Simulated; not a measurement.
**Tl: what the functional changes**

How much do pressure and electronic structure of Tl hang on the functional? The cell is held and solved under LDA, PBEsol, r²SCAN. Some runs scale the volume too.

Computed with an electronic-structure code (DFT, scalar-relativistic, functionals as named in each step, unless a step's input says otherwise).

## 1. Starting point

The structure is hexagonal, space group P6_3/mmc (No. 194). The conventional cell has a = 3.456 Å, b = 3.456 Å, c = 5.525 Å, α = 90.00°, β = 90.00°, γ = 120.00°. Tl (site symmetry -6m2) is surrounded by 12 Tl at 3.41 to 3.46 Å.

Coordinates:

```xyz
2
Lattice="3.4560 0.0000 0.0000 -1.7280 2.9930 0.0000 0.0000 0.0000 5.5250" Properties=species:S:1:pos:R:3 pbc="T T T"
Tl    0.0000    1.9953    1.3813
Tl    1.7280    0.9977    4.1438
```

Atoms are numbered in the order of the input: Tl1, Tl2.

## 2. LDA, LAPW

Contents of input.yaml:

```yaml
crystal:
  lattice:
    - [3.4559983565, 0.0, 0.0]
    - [-1.7279991783, 2.9929823722, 0.0]
    - [0.0, 0.0, 5.525]
  atoms:
    - { symbol: Tl, position: [0.3333333333, 0.6666666667, 0.25] }
    - { symbol: Tl, position: [0.6666666667, 0.3333333333, 0.75] }
kpoints:
  mp_grid: { grid: [11, 11, 6] }
  band_path:
    path:
      - [0.0, 0.0, 0.0]
      - [0.5, 0.0, 0.0]
      - [0.3333333333, 0.3333333333, 0.0]
      - [0.0, 0.0, 0.0]
      - [0.0, 0.0, 0.5]
      - [0.5, 0.0, 0.5]
      - [0.3333333333, 0.3333333333, 0.5]
      - [0.0, 0.0, 0.5]
      - [0.5, 0.0, 0.5]
    npoints: 5
scf:
  occupations: { method: fermi_dirac, width: 0.05 }
hamiltonian:
  xc: lda
  pseudopotentials: { kind: all_electron, lapw: { basis_error: 0.0005 } }
output:
  forces: true
  stress: true
  eigenvalues: true
```

Started as:

```console
> dft run input.yaml --threads 1 --pin off --max-ram 2048MiB --backend cpu --events-out ev --progress --plain --runs-dir out
```

## 3. LDA, PAW

Changes to input.yaml since step 2:

```diff
@@ -26,3 +26,3 @@
   xc: lda
-  pseudopotentials: { kind: all_electron, lapw: { basis_error: 0.0005 } }
+  pseudopotentials: { kind: paw }
 output:
@@ -31 +31,6 @@
   eigenvalues: true
+  efg: { contact_densities: true }
+  write_density: true
+  write_potential: true
+  elf: true
+  volumetric_format: npy
```

## 4. PBEsol, LAPW

Changes to input.yaml since step 3:

```diff
@@ -25,4 +25,4 @@
 hamiltonian:
-  xc: lda
-  pseudopotentials: { kind: paw }
+  xc: pbesol
+  pseudopotentials: { kind: all_electron, lapw: { basis_error: 0.0005 } }
 output:
@@ -31,6 +31 @@
   eigenvalues: true
-  efg: { contact_densities: true }
-  write_density: true
-  write_potential: true
-  elf: true
-  volumetric_format: npy
```

## 5. PBEsol, PAW

Changes to input.yaml since step 4:

```diff
@@ -26,3 +26,3 @@
   xc: pbesol
-  pseudopotentials: { kind: all_electron, lapw: { basis_error: 0.0005 } }
+  pseudopotentials: { kind: paw }
 output:
@@ -31 +31,6 @@
   eigenvalues: true
+  efg: { contact_densities: true }
+  write_density: true
+  write_potential: true
+  elf: true
+  volumetric_format: npy
```

## 6. PBEsol, LAPW, volume × 1.04

Contents of input.yaml:

```yaml
crystal:
  lattice:
    - [3.5014772345, 0.0, 0.0]
    - [-1.7507386173, 3.0323682359, 0.0]
    - [0.0, 0.0, 5.5977057061]
  atoms:
    - { symbol: Tl, position: [0.3333333333, 0.6666666667, 0.25] }
    - { symbol: Tl, position: [0.6666666667, 0.3333333333, 0.75] }
kpoints:
  mp_grid: { grid: [11, 11, 6] }
scf:
  occupations: { method: fermi_dirac, width: 0.05 }
hamiltonian:
  xc: pbesol
  pseudopotentials: { kind: all_electron, lapw: { basis_error: 0.0005 } }
output:
  forces: true
  stress: true
  eigenvalues: true
```

## 7. PBEsol, PAW, volume × 1.04

Changes to input.yaml since step 6:

```diff
@@ -14,3 +14,3 @@
   xc: pbesol
-  pseudopotentials: { kind: all_electron, lapw: { basis_error: 0.0005 } }
+  pseudopotentials: { kind: paw }
 output:
@@ -19 +19,2 @@
   eigenvalues: true
+  efg: { contact_densities: true }
```

## 8. r²SCAN, LAPW

Contents of input.yaml:

```yaml
crystal:
  lattice:
    - [3.4559983565, 0.0, 0.0]
    - [-1.7279991783, 2.9929823722, 0.0]
    - [0.0, 0.0, 5.525]
  atoms:
    - { symbol: Tl, position: [0.3333333333, 0.6666666667, 0.25] }
    - { symbol: Tl, position: [0.6666666667, 0.3333333333, 0.75] }
kpoints:
  mp_grid: { grid: [11, 11, 6] }
  band_path:
    path:
      - [0.0, 0.0, 0.0]
      - [0.5, 0.0, 0.0]
      - [0.3333333333, 0.3333333333, 0.0]
      - [0.0, 0.0, 0.0]
      - [0.0, 0.0, 0.5]
      - [0.5, 0.0, 0.5]
      - [0.3333333333, 0.3333333333, 0.5]
      - [0.0, 0.0, 0.5]
      - [0.5, 0.0, 0.5]
    npoints: 5
scf:
  occupations: { method: fermi_dirac, width: 0.05 }
hamiltonian:
  xc: r2scan
  pseudopotentials: { kind: all_electron, lapw: { basis_error: 0.0005 } }
output:
  forces: true
  stress: true
  eigenvalues: true
```

## 9. r²SCAN, PAW

Changes to input.yaml since step 8:

```diff
@@ -26,3 +26,3 @@
   xc: r2scan
-  pseudopotentials: { kind: all_electron, lapw: { basis_error: 0.0005 } }
+  pseudopotentials: { kind: paw }
 output:
@@ -31 +31,2 @@
   eigenvalues: true
+  efg: { contact_densities: true }
```

(Steps that only read results are left out.)

**Question.** What will these runs give? Wanted: pressure, LDA; pressure, PBEsol; pressure, r²SCAN; pressure, PBEsol, LAPW, volume × 1.04.

The runs gave:

```
                             quantity      value
                 pressure, LDA (LAPW)  -1.77 GPa
              pressure, PBEsol (LAPW)   0.00 GPa
              pressure, r²SCAN (LAPW)   1.89 GPa
pressure, PBEsol, LAPW, volume × 1.04  -1.27 GPa
```

In words: LAPW pressures run LDA (-1.8 GPa) < PBEsol (0.0 GPa) < r²SCAN (1.9 GPa); a lower pressure means a smaller equilibrium volume. A straight line through the two PBEsol volumes puts zero pressure near 28.58 Å³/atom. Over the pairs set side by side here (LDA, PBEsol, PBEsol, r²SCAN), PAW stays within 0.02 GPa of LAPW. Spin-orbit coupling is left out, though the cell holds Tl; in elements this heavy it can shift bands and gaps by tenths of an eV.

Cost: 8 timed runs behind this (inputs of 2 atoms) needed 4.9 to 39 s of wall time each (median 21 s), on one thread of Arm Neoverse V1. The hosts were shared with other jobs. The program was a development build.
